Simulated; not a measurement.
# TiNH2 (octet): inputs that go wrong

2 inputs are run for TiNH2 (octet) as typed; the log has to tell whether the result can be used and what must change.

Computed with an electronic-structure code, Gaussian basis. Level: the settings change from run to run.

34 further runs of the same task are left out: 15 for a known fault of the program, 9 that didn't finish, 10 set aside as unsound or not needed.

### Step 1. What is computed

The geometry is a PBE0/def2-TZVP stationary point (not a proven minimum) of the parent state, kept for this charge and spin.

4 atoms, charge 0, spin multiplicity 8.

Atoms are counted from 1 here; the program's logs count them from 0.

Bond lengths: Ti1–N2 2.417 Å, N2–H3 1.025 Å, N2–H4 1.025 Å. Angles: Ti1–N2–H3 126.9°, Ti1–N2–H4 126.9°, H3–N2–H4 106.2°.

Geometry (Å):

```tsv
atom	x (Å)	y (Å)	z (Å)
Ti1	0.00000	0.00000	-0.62561
N2	0.00000	0.00000	1.79159
H3	0.00000	0.81970	2.40669
H4	0.00000	-0.81970	2.40669
```

### Step 2. Try 1

in.yaml reads:

```yaml
crystal:
  periodic: [false, false, false]
  atoms:
    - {symbol: Ti, position_ang: [0.000000, 0.000000, -0.625607]}
    - {symbol: N, position_ang: [0.000000, 0.000000, 1.791593]}
    - {symbol: H, position_ang: [0.000000, 0.819700, 2.406693]}
    - {symbol: H, position_ang: [0.000000, -0.819700, 2.406693]}
basis:
  gaussian: {orbitals: def2-SVP}
magnetization: {spin_polarized: false, initial_magnetization: 7}
hamiltonian: {xc: pbe0}
correlation: {method: sc_nevpt2, electrons: outside_noble_gas, active_space: {window: {electrons: 9, orbitals: 9}}}
scf: {lower_state_search: light}
```

Started as:

```bash
> dft run in.yaml --threads 1 --pin off --events-out ev --progress --plain --max-ram 2393MiB
```

What it wrote:

```text
Error: invalid value for `correlation.active_space`: it starts from restricted Hartree–Fock orbitals; set hamiltonian.xc: hf without magnetization.spin_polarized
```

Run time: 0.03 s. Hardware: 1 thread of Arm Neoverse V2, shared host.

**Diagnosis.** The run was refused. An active space is asked on a functional's orbitals. Fix: start from Hartree-Fock.

[end of part 1 of 2]
